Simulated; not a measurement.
# ZrTi3O8: the cell at several levels of theory, part 2 of 3

The system is ZrTi3O8 built on the tetragonal host prototype, a generated structure that needn't be the ground state.

Plane waves.

## 3. Relaxation with r2SCAN

It starts from the cell of step 2.

File input.yaml:

```yaml
crystal:
  lattice:
    - [3.7990356129, 0.0, 0.0]
    - [0.0, 6.2243304971, 0.0]
    - [0.0, 0.0, 6.4105490984]
  atoms:
    - { symbol: Ti, position: [0.0, 0.7473528217, 0.0714767922] }
    - { symbol: Zr, position: [0.5, 0.0, 0.4361701451] }
    - { symbol: O, position: [0.5, 0.7275322515, 0.5947163011] }
    - { symbol: O, position: [0.5, 0.7485355903, 0.1656422224] }
    - { symbol: O, position: [0.0, 0.0, 0.320836679] }
    - { symbol: O, position: [0.0, 0.0, 0.9171264345] }
    - { symbol: Ti, position: [0.0, 0.2526471783, 0.0714767922] }
    - { symbol: Ti, position: [0.5, 0.5, 0.4214014151] }
    - { symbol: O, position: [0.5, 0.2724677485, 0.5947163011] }
    - { symbol: O, position: [0.5, 0.2514644097, 0.1656422224] }
    - { symbol: O, position: [0.0, 0.5, 0.3232736212] }
    - { symbol: O, position: [0.0, 0.5, 0.9175210738] }
kpoints:
  mp_grid: { grid: [6, 4, 4] }
hamiltonian:
  xc: r2scan
scf:
  occupations: { method: fermi_dirac, width: 0.02 }
relax:
  f_tol: 0.005
  cell: {}
output:
  write_density: true
  write_potential: true
  elf: true
  volumetric_format: npy
```

Standard output:

```text
Engine: dft, x86_64-unknown-linux-gnu
Pseudopotentials: kind: paw
Pseudopotential: Ti, paw, valence charge 12, recommended cutoff 500 eV (meta_gga), Ti.paw
Pseudopotential: Zr, paw, valence charge 12, recommended cutoff 500 eV (meta_gga), Zr.paw
Pseudopotential: O, paw, valence charge 6, recommended cutoff 500 eV (meta_gga), O.paw
Functional definition: r2SCAN
  parameter k0 = 0.174
  parameter k1 = 0.065
  parameter a1 = 4.9479
  exchange = r2scan_x(k0 = k0, k1 = k1, a1 = a1)
  correlation = r2scan_c
Crystal: 12 atoms, lattice volume = 151.587 Å³
Basis set: ecut = 500 eV, 3861 PW (Γ), exchange–correlation on 120×192×192 points (64 copies of the dense FFT grid, shifted against one another)
Bands: 60, of which v1, the nominal top of the filled ones, is band 48 counted from 1 (47 counted from 0)
Symmetry: 4 space group operations
Space group: Pmm2 (ITA 25), of the structure as read, at distance tolerance 5.3e-5 Å
k-points: 36 of 96 (time reversal used)
Non-local potential: Ti, projectors of the file, l = 0: 3, l = 1: 2, l = 2: 3, l = 3: 1
Non-local potential: Zr, projectors of the file, l = 0: 3, l = 1: 2, l = 2: 2, l = 3: 2
Non-local potential: O, projectors of the file, l = 0: 2, l = 1: 2, l = 2: 1
PAW form: soft (Blöchl's): semilocal exchange-correlation on the pseudo side does not see the compensation charge
PAW frozen core: Ti, regenerated for the run's functional (the file was generated under x = pbe(κ = 0.804, μ = 0.2195149727645171), c = pbe(β = 0.06672455060314922))
PAW frozen core: Zr, regenerated for the run's functional (the file was generated under x = pbe(κ = 0.804, μ = 0.2195149727645171), c = pbe(β = 0.06672455060314922))
PAW frozen core: O, regenerated for the run's functional (the file was generated under x = pbe(κ = 0.804, μ = 0.2195149727645171), c = pbe(β = 0.06672455060314922))
PAW one-centre angular grid: Ti, 590 points (default); XC on 160 Gauss nodes
PAW one-centre angular grid: Zr, 590 points (default); XC on 160 Gauss nodes
PAW one-centre angular grid: O, 302 points (default); XC on 160 Gauss nodes
Initial density: superposition of atomic densities (neutral atoms: chi_scale 0, normalization atom), corrected by the library's trained network
Initial wavefunctions: pseudopotential atomic-orbital guess
Functional: x = r2scan, c = r2scan; τ floored in thin density (d = 2e-4 eV/Å³)
SCF iter   1: F=—  HF=-16275.722004 eV  |F-HF|=—  |Δ(HF+E_count)|=         —  Δρ=2.39e-2  dr2=1.12e0  dr2_τ=7.65e-1  ethr=1.77e-3  ⟨swp⟩=5.2  Hψ=8214  notcnv=0
preconditioner: auto → Resta (q_TF=auto, 2.528 Å⁻¹)  ε∞=5.0  [insulator: Δε(μ)=3.957 eV  Ē_g=12.693 eV  σ=0.020 eV  W_gap=1.00  n_scr=38 (ndim 8)  ℏωp=25.2 eV  f_vac=0.120  D(μ)=0.00/eV (n_scr^D=0)  ε∞_Penn≈5.0]
SCF iter   2: F=—  HF=-16275.815169 eV  |F-HF|=—  |Δ(HF+E_count)|=   9.32e-2  Δρ=1.45e-2  dr2=2.27e-1  dr2_τ=7.16e-2  ethr=1.17e-3  ⟨swp⟩=2.8  Hψ=3994  notcnv=0  defer=135
SCF iter   3: F=—  HF=-16275.785717 eV  |F-HF|=—  |Δ(HF+E_count)|=   2.95e-2  Δρ=4.17e-3  dr2=1.82e-2  dr2_τ=1.65e-3  ethr=2.37e-4  ⟨swp⟩=2.1  Hψ=3306  notcnv=0  defer=135
SCF iter   4: F=—  HF=-16275.785589 eV  |F-HF|=—  |Δ(HF+E_count)|=   1.28e-4  Δρ=1.71e-3  dr2=3.48e-3  dr2_τ=6.36e-4  ethr=1.89e-5  ⟨swp⟩=2.0  Hψ=3563  notcnv=0  defer=135
SCF iter   5: F=—  HF=-16275.785719 eV  |F-HF|=—  |Δ(HF+E_count)|=   1.30e-4  Δρ=5.47e-4  dr2=3.89e-4  dr2_τ=6.20e-5  ethr=3.62e-6  ⟨swp⟩=2.0  Hψ=3330  notcnv=0  defer=135
SCF iter   6: F=—  HF=-16275.784724 eV  |F-HF|=—  |Δ(HF+E_count)|=   9.95e-4  Δρ=1.96e-4  dr2=6.14e-5  dr2_τ=7.70e-6  ethr=4.05e-7  ⟨swp⟩=2.0  Hψ=3216  notcnv=0  defer=135
SCF iter   7: F=—  HF=-16275.785364 eV  |F-HF|=—  |Δ(HF+E_count)|=   6.40e-4  Δρ=9.22e-5  dr2=1.44e-5  dr2_τ=1.48e-6  ethr=6.39e-8  ⟨swp⟩=2.0  Hψ=3094  notcnv=0  defer=135
SCF iter   8: F=—  HF=-16275.785366 eV  |F-HF|=—  |Δ(HF+E_count)|=   1.74e-6  Δρ=2.55e-5  dr2=1.02e-6  dr2_τ=9.11e-8  ethr=1.50e-8  ⟨swp⟩=2.0  Hψ=3075  notcnv=0  defer=135
SCF iter   9: F=—  HF=-16275.785367 eV  |F-HF|=—  |Δ(HF+E_count)|=   6.49e-7  Δρ=1.51e-5  dr2=3.07e-7  dr2_τ=4.70e-8  ethr=1.07e-9  ⟨swp⟩=2.0  Hψ=3174  notcnv=0  defer=135
SCF iter  10: F=-16275.785367 eV  HF=-16275.785367 eV  |F-HF|=6.47e-9  |Δ(HF+E_count)|=   8.41e-9  Δρ=3.36e-6  dr2=1.57e-8  dr2_τ=2.49e-9  ethr=1.04e-10  ⟨swp⟩=11.5  Hψ=21931  notcnv=0
SCF 1 converged in 10 iterations: F = -16275.785367 eV  dr2 = 1.57e-8
relax step   1: F+E_penalty+E_count = -16275.78536665 eV  Δ(F+E_penalty+E_count) = +0.000e0 eV  max|allowed force component| = 2.566e-1 eV/Å  Δτ_max = 0.0000 Å  P = -3.994 GPa  Ω = 151.587 Å³  (10 SCF iters, dr2 threshold 1.00e-7 eV, accepted)
[... from here on, the SCF cycles and remarks between the steps are left out ...]
relax step   2: F+E_penalty+E_count = -16275.89431830 eV  Δ(F+E_penalty+E_count) = -1.090e-1 eV  max|allowed force component| = 2.092e-1 eV/Å  Δτ_max = 0.1070 Å  P = -0.193 GPa  Ω = 142.231 Å³  energy of the carried Pulay correction = +6.167e-3 eV  (8 SCF iters, dr2 threshold 1.20e-6 eV, accepted)
relax step   3: F+E_penalty+E_count = -16275.93976173 eV  Δ(F+E_penalty+E_count) = -4.544e-2 eV  max|allowed force component| = 4.388e-1 eV/Å  Δτ_max = 0.1048 Å  P = +2.240 GPa  Ω = 135.163 Å³  energy of the carried Pulay correction = +1.109e-2 eV  (8 SCF iters, dr2 threshold 1.20e-6 eV, accepted)
relax step   4: F+E_penalty+E_count = -16275.96505568 eV  Δ(F+E_penalty+E_count) = -2.529e-2 eV  max|allowed force component| = 3.030e-1 eV/Å  Δτ_max = 0.0477 Å  P = +1.206 GPa  Ω = 134.147 Å³  energy of the carried Pulay correction = +1.182e-2 eV  (7 SCF iters, dr2 threshold 1.20e-6 eV, accepted)
relax step   5: F+E_penalty+E_count = -16275.98636756 eV  Δ(F+E_penalty+E_count) = -2.131e-2 eV  max|allowed force component| = 1.205e-1 eV/Å  Δτ_max = 0.0832 Å  P = -0.182 GPa  Ω = 132.577 Å³  energy of the carried Pulay correction = +1.296e-2 eV  (8 SCF iters, dr2 threshold 1.20e-6 eV, accepted)
relax step   6: F+E_penalty+E_count = -16275.98120776 eV  Δ(F+E_penalty+E_count) = +5.160e-3 eV  max|allowed force component| = 1.616e-1 eV/Å  Δτ_max = 0.0910 Å  P = +0.786 GPa  Ω = 129.033 Å³  energy of the carried Pulay correction = +1.557e-2 eV  (8 SCF iters, dr2 threshold 9.07e-7 eV, rejected (line search))
relax step   7: F+E_penalty+E_count = -16275.98998516 eV  Δ(F+E_penalty+E_count) = -3.618e-3 eV  max|allowed force component| = 8.806e-2 eV/Å  Δτ_max = 0.0327 Å  P = -0.351 GPa  Ω = 131.748 Å³  energy of the carried Pulay correction = +1.356e-2 eV  (13 SCF iters, accepted)
relax step   8: F+E_penalty+E_count = -16275.99188739 eV  Δ(F+E_penalty+E_count) = -1.902e-3 eV  max|allowed force component| = 4.575e-2 eV/Å  Δτ_max = 0.0128 Å  P = +0.148 GPa  Ω = 131.055 Å³  energy of the carried Pulay correction = +1.407e-2 eV  (6 SCF iters, dr2 threshold 1.20e-6 eV, accepted)
relax step   9: F+E_penalty+E_count = -16275.99211897 eV  Δ(F+E_penalty+E_count) = -2.316e-4 eV  max|allowed force component| = 2.542e-2 eV/Å  Δτ_max = 0.0049 Å  P = +0.039 GPa  Ω = 130.965 Å³  energy of the carried Pulay correction = +1.414e-2 eV  (6 SCF iters, dr2 threshold 1.31e-7 eV, accepted)
relax step  10: F+E_penalty+E_count = -16275.99212527 eV  Δ(F+E_penalty+E_count) = -6.297e-6 eV  max|allowed force component| = 5.567e-3 eV/Å  Δτ_max = 0.0016 Å  P = -0.025 GPa  Ω = 131.016 Å³  energy of the carried Pulay correction = +1.410e-2 eV  (5 SCF iters, dr2 threshold 4.04e-8 eV, accepted)
relax step  11: F+E_penalty+E_count = -16275.99213222 eV  Δ(F+E_penalty+E_count) = -6.951e-6 eV  max|allowed force component| = 1.372e-3 eV/Å  Δτ_max = 0.0003 Å  P = +0.001 GPa  Ω = 131.012 Å³  energy of the carried Pulay correction = +1.410e-2 eV  (5 SCF iters, dr2 threshold 1.94e-9 eV, accepted)
relax step  12: F+E_penalty+E_count = -16275.97709702 eV  Δ(F+E_penalty+E_count) = +1.504e-2 eV  max|allowed force component| = 2.798e-3 eV/Å  Δτ_max = 0.0000 Å  P = +0.023 GPa  Ω = 131.012 Å³  stress off target by 4.67e-2 GPa  SCF on the basis re-selected at this cell (its energy is not comparable with the rows above)  (8 SCF iters)
basis re-selected at this cell: Δ(F+E_penalty+E_count) = +1.504e-2 eV, ΔP = +0.022 GPa vs the last step (what re-selecting the basis moved, of the pressure what is left beyond the Pulay correction that the steps carried, after the strain that the cell walked since its last selection, with what the two solves' SCF thresholds leave and, on support functions, any second-order correction that the steps lacked; it is no measure of the basis error at this ecutwfc). The dense FFT grid was sized anew with the basis: this SCF ran on 30×48×45 points, the steps before it on 30×48×48, so part of this shift can come from that change (see relax.cell in the input reference). This SCF's stress stands 4.67e-2 GPa from its target on what of the cell is left free (relax.cell.stress_tol is 5.00e-2 GPa) and its largest allowed force component is 2.80e-3 eV/Å (relax.f_tol is 5.00e-3 eV/Å): within both
SCF converged after 8 iterations
Free energy (F): -16275.977097 eV
Harris-Foulkes:  -16275.977097 eV  (|F-HF|=1.82e-12)
Internal energy: -16275.977097 eV  (E = F + TS)
E sigma→0 (E₀):  -16275.977097 eV
Fermi energy:    10.103063 eV
--- Per-component energies (eV) ---
  E_band       = -780.421057
  E_kinetic    = 2566.820390
  E_local      = -6075.022691  (includes V_loc(G=0)·N_el)
  E_nonlocal   = 460.544433
  E_hartree    = 2270.114739
  E_xc         = -1029.150308
  E_vxc        = -1465.894464  (∫ρ·V_xc dr)
  E_paw        = -7411.950517  (= ΣΔE_a)
  E_vpaw       = -902.002725  (= ΣTr[D̂ρ^β])
  E_aug_tail   = 0.008151  (compensation charges beyond the density's cutoff)
  E_vtau       = 94.896137  (kinetic-family band-sum trace: ∫τ·v_τ [+ j·A + Jᵃ·Aᵃ] dr)
  E_ewald      = -7056.160654
  E_core_change = -1.180640  (= ΣΔE_core)
  E_smearing   = -0.000000  (= −TS)
  E_closure    = 0.000000  (closes the sum)
  Σ components = -16275.977097   (vs F -16275.977097, Δ=0.00e0)
--- Forces (eV/Å), atoms counted from 1 ---
  atom   1  Ti    -0.00000000     0.00048873     0.00176987
  atom   2  Zr    -0.00000000     0.00000000     0.00181031
  atom   3  O      0.00000000     0.00109194     0.00154645
  atom   4  O      0.00000000     0.00004716    -0.00124393
  atom   5  O      0.00000000    -0.00000000     0.00118768
  atom   6  O     -0.00000000     0.00000000    -0.00228478
  atom   7  Ti    -0.00000000    -0.00048873     0.00176987
  atom   8  Ti     0.00000000    -0.00000000    -0.00200434
  atom   9  O      0.00000000    -0.00109194     0.00154645
  atom  10  O      0.00000000    -0.00004716    -0.00124393
  atom  11  O     -0.00000000    -0.00000000    -0.00012945
  atom  12  O     -0.00000000     0.00000000    -0.00280475
  max |Σ_I F_I| component: 8.05e-5 eV/Å
--- Stress (GPa, compression-positive) ---
        0.024396      -0.000000      -0.000000
       -0.000000       0.046734       0.000000
       -0.000000       0.000000      -0.003159
  P = ⅓ Tr σ = 0.0227 GPa (0.227 kbar)
--- Band table (eV; the first three rows and the last of 36) ---
  k-point 0: bands = ["-50.0577", "-50.0370", "-49.4431", "-40.1361", "-25.4469", "-25.3032", "-25.2528", "-25.1818", "-25.1634", "-25.1080", "-24.7888", "-24.7068", "-24.6023", "-17.8467", "-17.7043", "-17.5128", "-10.1317", "-9.1866", "-9.1442", "-8.8431", "-8.6703", "-8.4819", "-8.1525", "-7.8512", "3.9222", "4.2119", "4.2786", "4.2977", "4.6451", "4.7127", "5.2838", "5.5303", "5.5488", "5.7653", "6.0533", "6.3732", "6.6142", "6.6315", "6.7120", "6.8511", "7.1726", "7.2060", "7.2476", "7.8618", "8.0596", "8.1055", "8.2978", "8.3388", "11.7081", "12.0775", "12.6886", "12.7026", "12.8882", "13.1051", "13.2246", "13.5462", "13.7439", "14.2000", "14.2712", "14.3586"]
[... 3 lines left out ...]
--- Relaxed structure (11 steps of the walk, 10 accepted, 1 SCFs on fresh bases) ---
  F+E_penalty+E_count = -16275.97709702 eV   max|allowed force component| = 2.798e-3 eV/Å   (the final SCF, on the basis selected at the relaxed cell)
  cell:  # Å, volume = 131.0116 Å³
    - [3.703526164491791, 0.0, 0.0]
    - [0.0, 6.334502651871726, 0.0]
    - [0.0, 0.0, 5.584467138336055]
  atoms:
    - { symbol: Ti, position: [0.0, 0.749194945952237, 0.04205136017225335] }
    - { symbol: Zr, position: [0.5, 7.983605561337839e-21, 0.4787908292039889] }
    - { symbol: O, position: [0.5, 0.7223616686337518, 0.6409422256230711] }
    - { symbol: O, position: [0.5, 0.7513169269902914, 0.16015734855830957] }
    - { symbol: O, position: [0.0, 7.983605561337839e-21, 0.3224692849761815] }
    - { symbol: O, position: [0.0, 7.983605561337839e-21, 0.8561460193638166] }
    - { symbol: Ti, position: [0.0, 0.25080505404776265, 0.04205136017225335] }
    - { symbol: Ti, position: [0.5, 0.49999999999999994, 0.4415582006582449] }
    - { symbol: O, position: [0.5, 0.277638331366248, 0.6409422256230711] }
    - { symbol: O, position: [0.5, 0.24868307300970874, 0.16015734855830957] }
    - { symbol: O, position: [0.0, 0.49999999999999994, 0.3304943934004416] }
    - { symbol: O, position: [0.0, 0.49999999999999994, 0.8842394037900593] }
```

It took 28 s on 1 × NVIDIA H100 80GB HBM3 with 2 threads of AMD EPYC 7R13 (Zen 3), shared host; peak host memory 1.5 GiB.

The path of the relaxation:

| step | energy change (meV/atom) | largest force (eV/Å) | pressure (GPa) | volume (Å³/atom) |
| --- | --- | --- | --- | --- |
| 1 | 0.0 | 0.2566 | -3.99 | 12.632 |
| 2 | -9.1 | 0.2092 | -0.19 | 11.853 |
| 3 | -12.9 | 0.4388 | 2.24 | 11.264 |
| 4 | -15.0 | 0.3030 | 1.21 | 11.179 |
| 5 | -16.8 | 0.1205 | -0.18 | 11.048 |
| 6* | -16.3 | 0.1616 | 0.79 | 10.753 |
| 7 | -17.1 | 0.0881 | -0.35 | 10.979 |
| 8 | -17.2 | 0.0458 | 0.15 | 10.921 |
| 9 | -17.2 | 0.0254 | 0.04 | 10.914 |
| 10 | -17.2 | 0.0056 | -0.02 | 10.918 |
| 11 | -17.2 | 0.0014 | 0.00 | 10.918 |
| 12 | -16.0 | 0.0028 | 0.02 | 10.918 |

A star marks a trial step that the optimiser took back.

Step 12 solves the same cell on a plane-wave basis chosen anew, so the energy can jump there without a move.

The table lists every geometry solved, with passes on a fresh basis, whose energies don't compare exactly with the rows above.

Edges and angles are those of the input's own cell, so that the axes keep their names.

|  | before | after | change |
| --- | --- | --- | --- |
| a (Å) | 3.799 | 3.704 | -2.51 % |
| b (Å) | 6.224 | 6.335 | +1.77 % |
| c (Å) | 6.411 | 5.584 | -12.89 % |
| α (°) | 90.000 | 90.000 | +0.00 % |
| β (°) | 90.000 | 90.000 | +0.00 % |
| γ (°) | 90.000 | 90.000 | +0.00 % |
| volume (Å³/atom) | 12.632 | 10.918 | -13.57 % |
| shortest distance (Å) | 1.800 | 1.795 | -0.25 % |
| space group | Pmm2 | Pmm2 | same |

Density in a lattice plane of the grid's cell (edges 6.33 and 5.58 Å, at 0.500 of the third edge), which holds Zr and O and Ti.

Ten even steps from ' ' (0.02 e/Å³) to '@' (9.81 e/Å³):
```
                                                
                                                
                                                
                                                
          ..----::              ::----..        
        ..--****==..          ..==****--..      
....    ..--****==..          ..==****--..    ..
----::..  ..----::....::::::....::----..  ..::--
------..            --**%%**--            ..----
--==--..          ..==%%@@%%==..          ..--==
----::              --##%%##--              ::--
....                ..::--::..                ..
          ......                  ......        
        ..--++--..              ..--++--..      
        ::++##++::              ::++##++::      
        ::==++==..              ..==++==::      
          ..::..                  ..::..        
                                                
```
Columns run along the first of these edges and rows up along the second, over one cell in 24 and 18 even steps from the bottom left corner. Atoms in the plane (fractional): Zr at (0.00, 0.48), O at (0.72, 0.64), O at (0.75, 0.16), Ti at (0.50, 0.44), O at (0.28, 0.64), O at (0.25, 0.16).

ELF in the same plane.

Values, 10 rows by 12 columns:
```
0.01 0.01 0.03 0.04 0.03 0.01 0.01 0.01 0.03 0.04 0.03 0.01
0.02 0.05 0.40 0.69 0.63 0.19 0.01 0.19 0.63 0.69 0.40 0.05
0.08 0.11 0.77 0.73 0.81 0.64 0.04 0.64 0.81 0.73 0.77 0.11
0.82 0.45 0.63 0.58 0.74 0.37 0.18 0.37 0.74 0.58 0.63 0.45
0.10 0.75 0.24 0.73 0.46 0.49 0.40 0.49 0.46 0.73 0.24 0.75
0.70 0.84 0.12 0.10 0.07 0.68 0.20 0.68 0.07 0.10 0.12 0.84
0.33 0.16 0.52 0.75 0.48 0.19 0.41 0.19 0.48 0.75 0.52 0.16
0.03 0.45 0.82 0.51 0.82 0.41 0.03 0.41 0.82 0.51 0.82 0.45
0.03 0.45 0.81 0.66 0.81 0.43 0.02 0.43 0.81 0.66 0.81 0.45
0.01 0.11 0.57 0.71 0.53 0.09 0.01 0.09 0.53 0.71 0.57 0.11
```
Columns run along the first of these edges and rows up along the second, over one cell in 12 and 10 even steps from the bottom left corner. Atoms in the plane (fractional): Zr at (0.00, 0.48), O at (0.72, 0.64), O at (0.75, 0.16), Ti at (0.50, 0.44), O at (0.28, 0.64), O at (0.25, 0.16).

Both are smooth fields of the valence electrons: close to the nuclei they are not physical.

The highest ELF values outside the cores: 0.85 beside O, off the lines to its neighbours, 0.6 Å from O; 0.85 in the shell around O, 0.6 Å from O.

(Part 2 of 3 ends here.)
